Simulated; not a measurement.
# Rb2H3: what a guessed cell relaxes into, part 2 of 3

Where does this trial cell of Rb2H3 go when cell and atoms are let free?

DFT PBE, scalar-relativistic, plane waves, PAW. Earlier steps stand in the parts before.

## (3) A loose first relaxation

Edit input.yaml of step 2 so:

```diff
@@ -24 +24,6 @@
   eigenvalues: true
+relax:
+  adjacent_minimum: "off"
+  f_tol: 0.04
+  max_steps: 70
+  cell: { stress_tol: 0.4 }
```

Command:

```sh
$ dft run input.yaml --threads 1 --pin off --max-ram 2048MiB --backend cpu --events-out ev --progress --plain --runs-dir out
```

Standard output:

```text
Warning: RAYON_NUM_THREADS=1 ignored (pool sized by the plan → 1); use --threads N
Engine: dft, aarch64-unknown-linux-gnu
Pseudopotentials: kind: paw
Pseudopotential: Rb, paw, valence charge 9, recommended cutoff 420 eV (normal), Rb.paw
Pseudopotential: H, paw, valence charge 1, recommended cutoff 420 eV (normal), H.paw
Functional definition: PBE
  parameter kappa = 0.804
  parameter beta = 0.06672455060314922
  exchange = pbe_x(kappa = kappa, mu = beta*pi^2/3)
  correlation = pbe_c(beta = beta)
Crystal: 5 atoms, lattice volume = 225.385 Å³
Basis set: ecut = 420 eV, 4405 PW (Γ), exchange–correlation on 72×72×150 points (8 copies of the dense FFT grid, shifted against one another)
Bands: 16, of which v1, the nominal top of the filled ones, is band 11 counted from 1 (10 counted from 0)
Symmetry: 24 space group operations
Space group: P6/mmm (ITA 191), of the structure as read, at distance tolerance 6.1e-5 Å
k-points: 14 of 72
Non-local potential: Rb, projectors of the file, l = 0: 3, l = 1: 2, l = 2: 2
Non-local potential: H, projectors of the file, l = 0: 2, l = 1: 1
PAW form: soft (Blöchl's): semilocal exchange-correlation on the pseudo side does not see the compensation charge
PAW one-centre angular grid: Rb, 110 points (default); XC on 64 Gauss nodes
PAW one-centre angular grid: H, 110 points (default); XC on 64 Gauss nodes
Initial density: superposition of atomic densities (neutral atoms: chi_scale 0, normalization atom), corrected by the library's trained network
Initial wavefunctions: pseudopotential atomic-orbital guess
Functional: x = pbe(κ = 0.804, μ = 0.2195149727645171), c = pbe(β = 0.06672455060314922)
SCF iter   1: F=—  HF=-6577.837954 eV  |F-HF|=—  |Δ(HF+E_count)|=         —  Δρ=4.43e-2  dr2=3.46e1  ethr=1.77e-3  ⟨swp⟩=10.1  Hψ=1622  notcnv=0
preconditioner: auto → LDOS  [metal: Δε(μ)=0.023 eV  Ē_g=5.676 eV  σ=0.100 eV  W_gap=0.13  n_scr=24 (ndim 8)  ℏωp=5.5 eV  f_vac=0.269  D(μ)=5.79/eV (n_scr^D=36)  β→1.0]
SCF iter   2: F=—  HF=-6654.473581 eV  |F-HF|=—  |Δ(HF+E_count)|=    7.66e1  Δρ=8.22e-2  dr2=2.23e2  ethr=1.77e-3  ⟨swp⟩=9.4  Hψ=1187  notcnv=0  defer=21  recentre
SCF iter   3: F=—  HF=-6574.754747 eV  |F-HF|=—  |Δ(HF+E_count)|=    7.97e1  Δρ=3.62e-2  dr2=2.47e1  ethr=1.77e-3  ⟨swp⟩=6.1  Hψ=894  notcnv=0  defer=10
SCF iter   4: F=—  HF=-6572.669497 eV  |F-HF|=—  |Δ(HF+E_count)|=    2.09e0  Δρ=1.28e-2  dr2=1.79e0  ethr=1.77e-3  ⟨swp⟩=3.3  Hψ=479  notcnv=1  defer=6
SCF iter   5: F=—  HF=-6572.387644 eV  |F-HF|=—  |Δ(HF+E_count)|=   2.82e-1  Δρ=4.43e-3  dr2=7.52e-2  ethr=1.77e-3  ⟨swp⟩=2.1  Hψ=346  notcnv=0  defer=6
SCF iter   6: F=—  HF=-6572.387979 eV  |F-HF|=—  |Δ(HF+E_count)|=   3.35e-4  Δρ=2.81e-3  dr2=3.23e-2  ethr=3.58e-4  ⟨swp⟩=1.2  Hψ=294  notcnv=0  defer=11
SCF iter   7: F=—  HF=-6572.388735 eV  |F-HF|=—  |Δ(HF+E_count)|=   7.56e-4  Δρ=1.94e-3  dr2=3.38e-2  ethr=1.54e-4  ⟨swp⟩=1.0  Hψ=207  notcnv=0  defer=11
SCF iter   8: F=—  HF=-6572.385288 eV  |F-HF|=—  |Δ(HF+E_count)|=   3.45e-3  Δρ=5.45e-4  dr2=1.30e-3  ethr=1.54e-4  ⟨swp⟩=1.0  Hψ=207  notcnv=0  defer=11
SCF iter   9: F=—  HF=-6572.385078 eV  |F-HF|=—  |Δ(HF+E_count)|=   2.10e-4  Δρ=2.08e-4  dr2=1.98e-4  ethr=6.20e-6  ⟨swp⟩=1.9  Hψ=236  notcnv=0  defer=11
SCF iter  10: F=—  HF=-6572.385098 eV  |F-HF|=—  |Δ(HF+E_count)|=   1.99e-5  Δρ=1.48e-4  dr2=4.84e-4  ethr=9.43e-7  ⟨swp⟩=1.6  Hψ=216  notcnv=0  defer=11  recentre
SCF iter  11: F=—  HF=-6572.385072 eV  |F-HF|=—  |Δ(HF+E_count)|=   2.59e-5  Δρ=1.34e-4  dr2=1.36e-4  ethr=9.43e-7  ⟨swp⟩=1.0  Hψ=206  notcnv=0  defer=11
SCF iter  12: F=—  HF=-6572.385057 eV  |F-HF|=—  |Δ(HF+E_count)|=   1.51e-5  Δρ=1.30e-5  dr2=6.38e-7  ethr=6.50e-7  ⟨swp⟩=1.2  Hψ=209  notcnv=0  defer=11
SCF iter  13: F=—  HF=-6572.384935 eV  |F-HF|=—  |Δ(HF+E_count)|=   1.22e-4  Δρ=4.30e-6  dr2=5.63e-8  ethr=4.76e-10  ⟨swp⟩=11.4  Hψ=1796  notcnv=0
SCF iter  14: F=—  HF=-6572.384935 eV  |F-HF|=—  |Δ(HF+E_count)|=   8.66e-8  Δρ=5.34e-6  dr2=4.94e-7  ethr=2.68e-10  ⟨swp⟩=2.0  Hψ=242  notcnv=0  recentre
SCF iter  15: F=-6572.384935 eV  HF=-6572.384935 eV  |F-HF|=6.20e-8  |Δ(HF+E_count)|=   1.55e-8  Δρ=1.82e-6  dr2=6.98e-8  ethr=2.68e-10  ⟨swp⟩=2.6  Hψ=689  notcnv=0
SCF 1 converged in 15 iterations: F = -6572.384935 eV  dr2 = 6.98e-8
relax step   1: F+E_penalty+E_count = -6572.38493462 eV  Δ(F+E_penalty+E_count) = +0.000e0 eV  max|allowed force component| = 1.073e-16 eV/Å  Δτ_max = 0.0000 Å  P = +2.099 GPa  Ω = 225.385 Å³  (15 SCF iters, dr2 threshold 1.00e-7 eV, accepted)
Crystal: 5 atoms, lattice volume = 242.690 Å³
Basis set: ecut = 420 eV, 4795 PW (Γ), exchange–correlation on 72×72×150 points (8 copies of the dense FFT grid, shifted against one another)
Initial density: handed on by an earlier stage of this run
Initial wavefunctions: those handed on with the density
SCF iter   1: F=—  HF=-6572.925622 eV  |F-HF|=—  |Δ(HF+E_count)|=         —  Δρ=6.41e-3  dr2=7.57e-1  ethr=3.10e-3  ⟨swp⟩=8.2  Hψ=1414  notcnv=0
preconditioner: auto → LDOS  [metal: Δε(μ)=0.104 eV  Ē_g=2.904 eV  σ=0.100 eV  W_gap=0.50  n_scr=24 (ndim 8)  ℏωp=5.3 eV  f_vac=0.314  D(μ)=4.60/eV (n_scr^D=36)  β→1.0]
SCF iter   2: F=—  HF=-6572.859588 eV  |F-HF|=—  |Δ(HF+E_count)|=   6.60e-2  Δρ=6.03e-3  dr2=6.70e-1  ethr=3.10e-3  ⟨swp⟩=2.3  Hψ=385  notcnv=0
SCF iter   3: F=—  HF=-6572.822485 eV  |F-HF|=—  |Δ(HF+E_count)|=   3.71e-2  Δρ=1.64e-3  dr2=4.90e-2  ethr=3.10e-3  ⟨swp⟩=2.0  Hψ=270  notcnv=0  defer=2
SCF iter   4: F=—  HF=-6572.825671 eV  |F-HF|=—  |Δ(HF+E_count)|=   3.19e-3  Δρ=2.20e-3  dr2=8.26e-2  ethr=2.34e-4  ⟨swp⟩=1.4  Hψ=294  notcnv=0  defer=2
SCF iter   5: F=—  HF=-6572.820426 eV  |F-HF|=—  |Δ(HF+E_count)|=   5.24e-3  Δρ=5.00e-4  dr2=4.20e-3  ethr=2.34e-4  ⟨swp⟩=1.0  Hψ=226  notcnv=0  defer=3
SCF iter   6: F=—  HF=-6572.820408 eV  |F-HF|=—  |Δ(HF+E_count)|=   1.78e-5  Δρ=4.36e-4  dr2=4.20e-3  ethr=2.00e-5  ⟨swp⟩=1.0  Hψ=226  notcnv=0  defer=4
SCF iter   7: F=—  HF=-6572.820258 eV  |F-HF|=—  |Δ(HF+E_count)|=   1.50e-4  Δρ=2.04e-4  dr2=7.96e-4  ethr=2.00e-5  ⟨swp⟩=1.0  Hψ=208  notcnv=0  defer=4
SCF iter   8: F=—  HF=-6572.820234 eV  |F-HF|=—  |Δ(HF+E_count)|=   2.43e-5  Δρ=2.83e-5  dr2=1.55e-5  ethr=3.79e-6  ⟨swp⟩=1.0  Hψ=208  notcnv=0  defer=3
SCF iter   9: F=—  HF=-6572.820096 eV  |F-HF|=—  |Δ(HF+E_count)|=   1.38e-4  Δρ=2.63e-5  dr2=1.82e-5  ethr=7.36e-8  ⟨swp⟩=1.4  Hψ=213  notcnv=0  defer=3
SCF iter  10: F=—  HF=-6572.820095 eV  |F-HF|=—  |Δ(HF+E_count)|=   5.99e-7  Δρ=5.82e-6  dr2=9.58e-7  ethr=7.36e-8  ⟨swp⟩=1.0  Hψ=208  notcnv=0  defer=4
iter 11 did not close the SCF: its close was put off until two iterations running show no level that it waits for move by more than its bar (scf_convergence_deferred on its scf_iter line)
SCF iter  11: F=-6572.820095 eV  HF=-6572.820095 eV  |F-HF|=2.40e-7  |Δ(HF+E_count)|=   1.66e-9  Δρ=3.14e-6  dr2=2.70e-7  ethr=2.38e-9  ⟨swp⟩=9.4  Hψ=963  notcnv=0
iter 12 did not close the SCF: its close was put off until two iterations running show no level that it waits for move by more than its bar (scf_convergence_deferred on its scf_iter line)
SCF iter  12: F=-6572.820095 eV  HF=-6572.820095 eV  |F-HF|=1.77e-8  |Δ(HF+E_count)|=   6.92e-9  Δρ=1.16e-6  dr2=2.08e-8  ethr=1.28e-9  ⟨swp⟩=2.0  Hψ=634  notcnv=0
SCF iter  13: F=-6572.820095 eV  HF=-6572.820095 eV  |F-HF|=6.04e-10  |Δ(HF+E_count)|=  5.28e-10  Δρ=2.38e-7  dr2=8.30e-10  ethr=9.89e-11  ⟨swp⟩=1.0  Hψ=488  notcnv=0
SCF 2 converged in 13 iterations: F = -6572.820095 eV  dr2 = 8.30e-10
relax step   2: F+E_penalty+E_count = -6572.82009515 eV  Δ(F+E_penalty+E_count) = -4.352e-1 eV  max|allowed force component| = 9.252e-17 eV/Å  Δτ_max = 0.0000 Å  P = +1.166 GPa  Ω = 242.690 Å³  energy of the carried Pulay correction = -2.032e-3 eV  (13 SCF iters, dr2 threshold 5.00e-7 eV, accepted)
Crystal: 5 atoms, lattice volume = 254.690 Å³
Basis set: ecut = 420 eV, 4997 PW (Γ), exchange–correlation on 72×72×150 points (8 copies of the dense FFT grid, shifted against one another)
SCF iter   1: F=—  HF=-6573.287624 eV  |F-HF|=—  |Δ(HF+E_count)|=         —  Δρ=9.11e-3  dr2=1.43e0  ethr=3.10e-3  ⟨swp⟩=7.7  Hψ=1401  notcnv=0
preconditioner: auto → LDOS  [metal: Δε(μ)=0.060 eV  Ē_g=2.794 eV  σ=0.100 eV  W_gap=0.31  n_scr=24 (ndim 8)  ℏωp=5.2 eV  f_vac=0.285  D(μ)=5.54/eV (n_scr^D=36)  β→1.0]
SCF iter   2: F=—  HF=-6573.203657 eV  |F-HF|=—  |Δ(HF+E_count)|=   8.40e-2  Δρ=3.96e-3  dr2=2.60e-1  ethr=3.10e-3  ⟨swp⟩=2.0  Hψ=377  notcnv=0
SCF iter   3: F=—  HF=-6573.179507 eV  |F-HF|=—  |Δ(HF+E_count)|=   2.42e-2  Δρ=2.19e-3  dr2=7.83e-2  ethr=1.24e-3  ⟨swp⟩=2.0  Hψ=280  notcnv=0
SCF iter   4: F=—  HF=-6573.181273 eV  |F-HF|=—  |Δ(HF+E_count)|=   1.77e-3  Δρ=2.37e-3  dr2=1.16e-1  ethr=3.73e-4  ⟨swp⟩=1.0  Hψ=272  notcnv=0  defer=1
SCF iter   5: F=—  HF=-6573.175528 eV  |F-HF|=—  |Δ(HF+E_count)|=   5.74e-3  Δρ=5.40e-4  dr2=6.48e-3  ethr=3.73e-4  ⟨swp⟩=1.0  Hψ=252  notcnv=0  defer=1
SCF iter   6: F=—  HF=-6573.175349 eV  |F-HF|=—  |Δ(HF+E_count)|=   1.79e-4  Δρ=4.21e-4  dr2=3.09e-3  ethr=3.09e-5  ⟨swp⟩=1.0  Hψ=214  notcnv=0  defer=1
SCF iter   7: F=—  HF=-6573.175228 eV  |F-HF|=—  |Δ(HF+E_count)|=   1.21e-4  Δρ=8.76e-5  dr2=1.19e-4  ethr=1.47e-5  ⟨swp⟩=1.0  Hψ=214  notcnv=0  defer=1
SCF iter   8: F=—  HF=-6573.175094 eV  |F-HF|=—  |Δ(HF+E_count)|=   1.34e-4  Δρ=9.99e-5  dr2=1.57e-4  ethr=5.67e-7  ⟨swp⟩=1.0  Hψ=214  notcnv=0  defer=1
SCF iter   9: F=—  HF=-6573.175087 eV  |F-HF|=—  |Δ(HF+E_count)|=   7.11e-6  Δρ=1.61e-5  dr2=4.63e-6  ethr=5.67e-7  ⟨swp⟩=1.0  Hψ=214  notcnv=0  defer=1
SCF iter  10: F=—  HF=-6573.175087 eV  |F-HF|=—  |Δ(HF+E_count)|=   6.10e-8  Δρ=1.53e-5  dr2=3.70e-6  ethr=2.20e-8  ⟨swp⟩=1.1  Hψ=216  notcnv=0  defer=1
SCF iter  11: F=-6573.175087 eV  HF=-6573.175087 eV  |F-HF|=2.80e-9  |Δ(HF+E_count)|=   1.83e-7  Δρ=1.02e-6  dr2=5.11e-9  ethr=2.38e-9  ⟨swp⟩=5.8  Hψ=950  notcnv=0
SCF 3 converged in 11 iterations: F = -6573.175087 eV  dr2 = 5.11e-9
relax step   3: F+E_penalty+E_count = -6573.17508652 eV  Δ(F+E_penalty+E_count) = -3.550e-1 eV  max|allowed force component| = 7.401e-17 eV/Å  Δτ_max = 0.0000 Å  P = +0.579 GPa  Ω = 254.690 Å³  energy of the carried Pulay correction = -3.360e-3 eV  (11 SCF iters, dr2 threshold 5.00e-7 eV, accepted)
[... from here on, the SCF cycles and remarks between the steps are left out ...]
relax step   4: F+E_penalty+E_count = -6573.46767782 eV  Δ(F+E_penalty+E_count) = -2.926e-1 eV  max|allowed force component| = 5.551e-17 eV/Å  Δτ_max = 0.0000 Å  P = +0.272 GPa  Ω = 257.610 Å³  energy of the carried Pulay correction = -3.680e-3 eV  (8 SCF iters, dr2 threshold 5.00e-7 eV, accepted)
relax step   5: F+E_penalty+E_count = -6573.75377155 eV  Δ(F+E_penalty+E_count) = -2.861e-1 eV  max|allowed force component| = 3.701e-17 eV/Å  Δτ_max = 0.0000 Å  P = +0.070 GPa  Ω = 255.385 Å³  energy of the carried Pulay correction = -3.450e-3 eV  (8 SCF iters, dr2 threshold 5.00e-7 eV, accepted)
relax step   6: F+E_penalty+E_count = -6574.06772575 eV  Δ(F+E_penalty+E_count) = -3.140e-1 eV  max|allowed force component| = 1.388e-17 eV/Å  Δτ_max = 0.0000 Å  P = -0.083 GPa  Ω = 249.794 Å³  energy of the carried Pulay correction = -2.851e-3 eV  (9 SCF iters, dr2 threshold 5.00e-7 eV, accepted)
relax step   7: F+E_penalty+E_count = -6574.45510882 eV  Δ(F+E_penalty+E_count) = -3.874e-1 eV  max|allowed force component| = 1.272e-18 eV/Å  Δτ_max = 0.0000 Å  P = -0.261 GPa  Ω = 241.581 Å³  energy of the carried Pulay correction = -1.943e-3 eV  (8 SCF iters, dr2 threshold 5.00e-7 eV, accepted)
relax step   8: F+E_penalty+E_count = -6574.92882267 eV  Δ(F+E_penalty+E_count) = -4.737e-1 eV  max|allowed force component| = 6.939e-18 eV/Å  Δτ_max = 0.0000 Å  P = -0.550 GPa  Ω = 231.378 Å³  energy of the carried Pulay correction = -7.661e-4 eV  (7 SCF iters, dr2 threshold 5.00e-7 eV, accepted)
relax step   9: F+E_penalty+E_count = -6575.52876502 eV  Δ(F+E_penalty+E_count) = -5.999e-1 eV  max|allowed force component| = 1.156e-18 eV/Å  Δτ_max = 0.0000 Å  P = -0.861 GPa  Ω = 219.432 Å³  energy of the carried Pulay correction = +6.815e-4 eV  (8 SCF iters, dr2 threshold 5.00e-7 eV, accepted)
relax step  10: F+E_penalty+E_count = -6576.30752344 eV  Δ(F+E_penalty+E_count) = -7.788e-1 eV  max|allowed force component| = 4.626e-18 eV/Å  Δτ_max = 0.0000 Å  P = -1.228 GPa  Ω = 206.086 Å³  energy of the carried Pulay correction = +2.395e-3 eV  (9 SCF iters, dr2 threshold 5.00e-7 eV, accepted)
relax step  11: F+E_penalty+E_count = -6577.29651493 eV  Δ(F+E_penalty+E_count) = -9.890e-1 eV  max|allowed force component| = 9.252e-18 eV/Å  Δτ_max = 0.0000 Å  P = -1.517 GPa  Ω = 191.648 Å³  energy of the carried Pulay correction = +4.373e-3 eV  (7 SCF iters, dr2 threshold 5.00e-7 eV, accepted)
relax step  12: F+E_penalty+E_count = -6578.38171417 eV  Δ(F+E_penalty+E_count) = -1.085e0 eV  max|allowed force component| = 8.327e-18 eV/Å  Δτ_max = 0.0000 Å  P = -1.539 GPa  Ω = 176.373 Å³  energy of the carried Pulay correction = +6.623e-3 eV  (6 SCF iters, dr2 threshold 5.00e-7 eV, accepted)
relax step  13: F+E_penalty+E_count = -6579.28861720 eV  Δ(F+E_penalty+E_count) = -9.069e-1 eV  max|allowed force component| = 4.626e-18 eV/Å  Δτ_max = 0.0000 Å  P = -1.096 GPa  Ω = 160.159 Å³  energy of the carried Pulay correction = +9.208e-3 eV  (5 SCF iters, dr2 threshold 5.00e-7 eV, accepted)
relax step  14: F+E_penalty+E_count = -6579.89354344 eV  Δ(F+E_penalty+E_count) = -6.049e-1 eV  max|allowed force component| = 7.286e-18 eV/Å  Δτ_max = 0.0000 Å  P = +0.062 GPa  Ω = 143.742 Å³  energy of the carried Pulay correction = +1.206e-2 eV  (6 SCF iters, dr2 threshold 5.00e-7 eV, accepted)
relax step  15: F+E_penalty+E_count = -6580.12600803 eV  Δ(F+E_penalty+E_count) = -2.325e-1 eV  max|allowed force component| = 5.204e-19 eV/Å  Δτ_max = 0.0000 Å  P = +1.385 GPa  Ω = 136.992 Å³  energy of the carried Pulay correction = +1.330e-2 eV  (6 SCF iters, dr2 threshold 5.00e-7 eV, accepted)
relax step  16: F+E_penalty+E_count = -6580.19383601 eV  Δ(F+E_penalty+E_count) = -6.783e-2 eV  max|allowed force component| = 3.412e-18 eV/Å  Δτ_max = 0.0000 Å  P = +0.303 GPa  Ω = 150.216 Å³  energy of the carried Pulay correction = +1.089e-2 eV  (5 SCF iters, dr2 threshold 5.00e-7 eV, accepted)
relax step  17: F+E_penalty+E_count = -6580.20015475 eV  Δ(F+E_penalty+E_count) = -6.319e-3 eV  max|allowed force component| = 4.279e-18 eV/Å  Δτ_max = 0.0000 Å  P = +0.019 GPa  Ω = 155.119 Å³  energy of the carried Pulay correction = +1.004e-2 eV  (5 SCF iters, dr2 threshold 4.58e-7 eV, accepted)
relax step  18: F+E_penalty+E_count = -6580.31975564 eV  Δ(F+E_penalty+E_count) = -1.196e-1 eV  max|allowed force component| = 4.568e-18 eV/Å  Δτ_max = 0.0000 Å  P = +0.466 GPa  Ω = 155.119 Å³  stress off target by 7.05e-1 GPa  SCF on the basis re-selected at this cell (its energy is not comparable with the rows above)  (6 SCF iters)
relax step  19: F+E_penalty+E_count = -6580.34533125 eV  Δ(F+E_penalty+E_count) = -2.558e-2 eV  max|allowed force component| = 1.908e-18 eV/Å  Δτ_max = 0.0000 Å  P = +0.166 GPa  Ω = 163.566 Å³  energy of the carried Pulay correction = -1.675e-3 eV  (5 SCF iters, dr2 threshold 5.00e-7 eV, accepted)
relax step  20: F+E_penalty+E_count = -6580.34831967 eV  Δ(F+E_penalty+E_count) = -2.988e-3 eV  max|allowed force component| = 4.626e-19 eV/Å  Δτ_max = 0.0000 Å  P = +0.019 GPa  Ω = 168.211 Å³  energy of the carried Pulay correction = -2.558e-3 eV  (6 SCF iters, accepted)
Basis set: ecut = 420 eV, 3319 PW (Γ), exchange–correlation on 96×96×54 points (8 copies of the dense FFT grid, shifted against one another)
iter 1 solved again at ethr=8.96e-8 eV; its pass at ethr=3.10e-3 eV (dr2=1.88e-5 eV) is discarded
SCF iter   1: F=—  HF=-6580.349579 eV  |F-HF|=—  |Δ(HF+E_count)|=         —  Δρ=1.93e-4  dr2=4.89e-6  ethr=8.96e-8  ⟨swp⟩=3.9  Hψ=2137  notcnv=0
preconditioner: auto → LDOS  [insulator: Δε(μ)=0.107 eV  Ē_g=12.208 eV  σ=0.100 eV  W_gap=0.52  n_scr=26 (ndim 8)  ℏωp=11.8 eV  f_vac=0.286  D(μ)=3.15/eV (n_scr^D=14)  ε∞_Penn≈1.9  β→1.0]
SCF iter   2: F=—  HF=-6580.351804 eV  |F-HF|=—  |Δ(HF+E_count)|=   2.22e-3  Δρ=2.01e-5  dr2=2.03e-6  ethr=2.33e-8  ⟨swp⟩=2.9  Hψ=416  notcnv=0
SCF iter   3: F=—  HF=-6580.351804 eV  |F-HF|=—  |Δ(HF+E_count)|=   3.78e-7  Δρ=1.20e-5  dr2=3.92e-7  ethr=9.69e-9  ⟨swp⟩=2.0  Hψ=246  notcnv=0
SCF iter   4: F=—  HF=-6580.351806 eV  |F-HF|=—  |Δ(HF+E_count)|=   1.49e-6  Δρ=3.29e-6  dr2=2.34e-8  ethr=1.87e-9  ⟨swp⟩=2.0  Hψ=260  notcnv=0
SCF iter   5: F=-6580.351806 eV  HF=-6580.351806 eV  |F-HF|=3.95e-10  |Δ(HF+E_count)|=   3.45e-9  Δρ=8.84e-7  dr2=1.53e-9  ethr=1.52e-11  ⟨swp⟩=5.1  Hψ=1241  notcnv=0
SCF 21 converged in 5 iterations: F = -6580.351806 eV  dr2 = 1.53e-9
relax step  21: F+E_penalty+E_count = -6580.35180564 eV  Δ(F+E_penalty+E_count) = -3.486e-3 eV  max|allowed force component| = 5.435e-18 eV/Å  Δτ_max = 0.0000 Å  P = +0.035 GPa  Ω = 168.211 Å³  stress off target by 3.99e-2 GPa  SCF on the basis re-selected at this cell (its energy is not comparable with the rows above)  (5 SCF iters)
basis re-selected at this cell: Δ(F+E_penalty+E_count) = -3.486e-3 eV, ΔP = +0.016 GPa vs the last step (what re-selecting the basis moved, of the pressure what is left beyond the Pulay correction that the steps carried, after the strain that the cell walked since its last selection, with what the two solves' SCF thresholds leave and, on support functions, any second-order correction that the steps lacked; it is no measure of the basis error at this ecutwfc). The dense FFT grid was sized anew with the basis: this SCF ran on 48×48×27 points, the steps before it on 45×45×27, so part of this shift can come from that change (see relax.cell in the input reference). This SCF's stress stands 3.99e-2 GPa from its target on what of the cell is left free (relax.cell.stress_tol is 4.00e-1 GPa) and its largest allowed force component is 5.44e-18 eV/Å (relax.f_tol is 4.00e-2 eV/Å): within both
SCF converged after 5 iterations
Free energy (F): -6580.351806 eV
Harris-Foulkes:  -6580.351806 eV  (|F-HF|=3.95e-10)
Internal energy: -6580.336049 eV  (E = F + TS)
E sigma→0 (E₀):  -6580.343928 eV
Entropy (-TS):   -0.015756 eV (-3.151 meV/atom)
Fermi energy:    -0.505147 eV
--- Per-component energies (eV) ---
  E_band       = -232.860579
  E_kinetic    = 423.142166
  E_local      = -1536.009194  (includes V_loc(G=0)·N_el)
  E_nonlocal   = 350.055276
  E_hartree    = 455.865855
  E_xc         = -286.503999
  E_vxc        = -306.423734  (∫ρ·V_xc dr)
  E_paw        = -5237.157814  (= ΣΔE_a)
  E_vpaw       = -75.353964  (= ΣTr[D̂ρ^β])
  E_aug_tail   = -0.003131  (compensation charges beyond the density's cutoff)
  E_ewald      = -749.725208
  E_smearing   = -0.015756  (= −TS)
  E_closure    = 0.000000  (closes the sum)
  Σ components = -6580.351806   (vs F -6580.351806, Δ=0.00e0)
--- Forces (eV/Å), atoms counted from 1 ---
  atom   1  Rb     0.00000000     0.00000000     0.00000000
  atom   2  Rb    -0.00000000     0.00000000     0.00000000
  atom   3  H      0.00000000     0.00000000     0.00000000
  atom   4  H     -0.00000000     0.00000000     0.00000000
  atom   5  H      0.00000000     0.00000000     0.00000000
  max |Σ_I F_I| component: 2.02e-18 eV/Å
--- Stress (GPa, compression-positive) ---
        0.039931      -0.000000       0.000000
       -0.000000       0.039931       0.000000
        0.000000       0.000000       0.025132
  P = ⅓ Tr σ = 0.0350 GPa (0.350 kbar)
--- Band table (eV; the first three rows and the last of 14) ---
  k-point 0: bands = ["-26.1717", "-26.1326", "-10.5079", "-10.5079", "-10.2040", "-10.2040", "-9.9844", "-9.9218", "-2.1360", "-0.3926", "-0.3926", "4.1163", "4.3812", "4.3812", "4.4051", "6.8699"]
  k-point 1: bands = ["-26.1427", "-26.1061", "-10.5011", "-10.4080", "-10.4080", "-10.3294", "-10.1555", "-10.1555", "-0.7954", "-0.7954", "-0.7222", "3.2393", "5.4345", "5.4345", "6.2514", "6.2514"]
  k-point 2: bands = ["-26.1694", "-26.1350", "-10.5141", "-10.4937", "-10.2202", "-10.1973", "-9.9807", "-9.9256", "-2.0510", "-0.5325", "-0.3962", "3.7618", "4.4836", "4.6127", "4.7416", "7.0160"]
  k-point 13: bands = ["-26.1244", "-26.1244", "-10.4400", "-10.4162", "-10.4162", "-10.2839", "-10.2839", "-10.1220", "-0.8534", "-0.7503", "-0.7503", "4.7127", "4.7127", "5.1746", "5.5532", "6.3216"]
--- Relaxed structure (19 steps of the walk, 19 accepted, 2 SCFs on fresh bases) ---
  F+E_penalty+E_count = -6580.35180564 eV   max|allowed force component| = 5.435e-18 eV/Å   (the final SCF, on the basis selected at the relaxed cell)
  cell:  # Å, volume = 168.2108 Å³
    - [6.978701960368553, 4.176094018017974e-9, 0.0]
    - [-3.4893509838008803, 6.043733181031382, 0.0]
    - [0.0, 0.0, 3.988173197614107]
  atoms:
    - { symbol: Rb, position: [0.33333333333333337, 0.6666666666666667, 0.5] }
    - { symbol: Rb, position: [0.6666666666666666, 0.3333333333333334, 0.5] }
    - { symbol: H, position: [0.5, 5.169878828456423e-26, 0.0] }
    - { symbol: H, position: [5.551115123125783e-17, 0.5, 0.0] }
    - { symbol: H, position: [0.5, 0.5, 0.0] }
```

Wall time 62 s (1 thread of Arm Neoverse V2, shared host); peak memory 0.41 GiB.

Step by step:

| step | energy from step 1 (eV/cell) | largest force component (eV/Å) | pressure (GPa) | volume (Å³) |
| --- | --- | --- | --- | --- |
| 1 | 0.0000 | 0.0000 | 2.10 | 225.38 |
| 2 | -0.4352 | 0.0000 | 1.17 | 242.69 |
| 3 | -0.7902 | 0.0000 | 0.58 | 254.69 |
| 4 | -1.0827 | 0.0000 | 0.27 | 257.61 |
| 5 | -1.3688 | 0.0000 | 0.07 | 255.38 |
| 6 | -1.6828 | 0.0000 | -0.08 | 249.79 |
| 7 | -2.0702 | 0.0000 | -0.26 | 241.58 |
| 8 | -2.5439 | 0.0000 | -0.55 | 231.38 |
| 9 | -3.1438 | 0.0000 | -0.86 | 219.43 |
| 10 | -3.9226 | 0.0000 | -1.23 | 206.09 |
| 11 | -4.9116 | 0.0000 | -1.52 | 191.65 |
| 12 | -5.9968 | 0.0000 | -1.54 | 176.37 |
| 13 | -6.9037 | 0.0000 | -1.10 | 160.16 |
| 14 | -7.5086 | 0.0000 | 0.06 | 143.74 |
| 15 | -7.7411 | 0.0000 | 1.38 | 136.99 |
| 16 | -7.8089 | 0.0000 | 0.30 | 150.22 |
| 17 | -7.8152 | 0.0000 | 0.02 | 155.12 |
| 18 | -7.9348 | 0.0000 | 0.47 | 155.12 |
| 19 | -7.9604 | 0.0000 | 0.17 | 163.57 |
| 20 | -7.9634 | 0.0000 | 0.02 | 168.21 |
| 21 | -7.9669 | 0.0000 | 0.03 | 168.21 |

Step 1 is the start. Steps 18, 21 each repeat the geometry before them on a plane-wave basis chosen anew, so the energy can jump there without any move.

|  | before | after | change |
| --- | --- | --- | --- |
| a (Å) | 4.824 | 6.979 | +44.7 % |
| b (Å) | 4.824 | 6.979 | +44.7 % |
| c (Å) | 11.183 | 3.988 | -64.3 % |
| volume (Å³/atom) | 45.08 | 33.64 | -25.4 % |
| shortest distance (Å) | 2.412 | 2.835 | +17.5 % |
| space group (0.01 Å) | P6/mmm | P6/mmm | same |

The run keeps the 24 symmetry operations of the start, so it could not have lowered the symmetry.

[end of part 2 of 3]
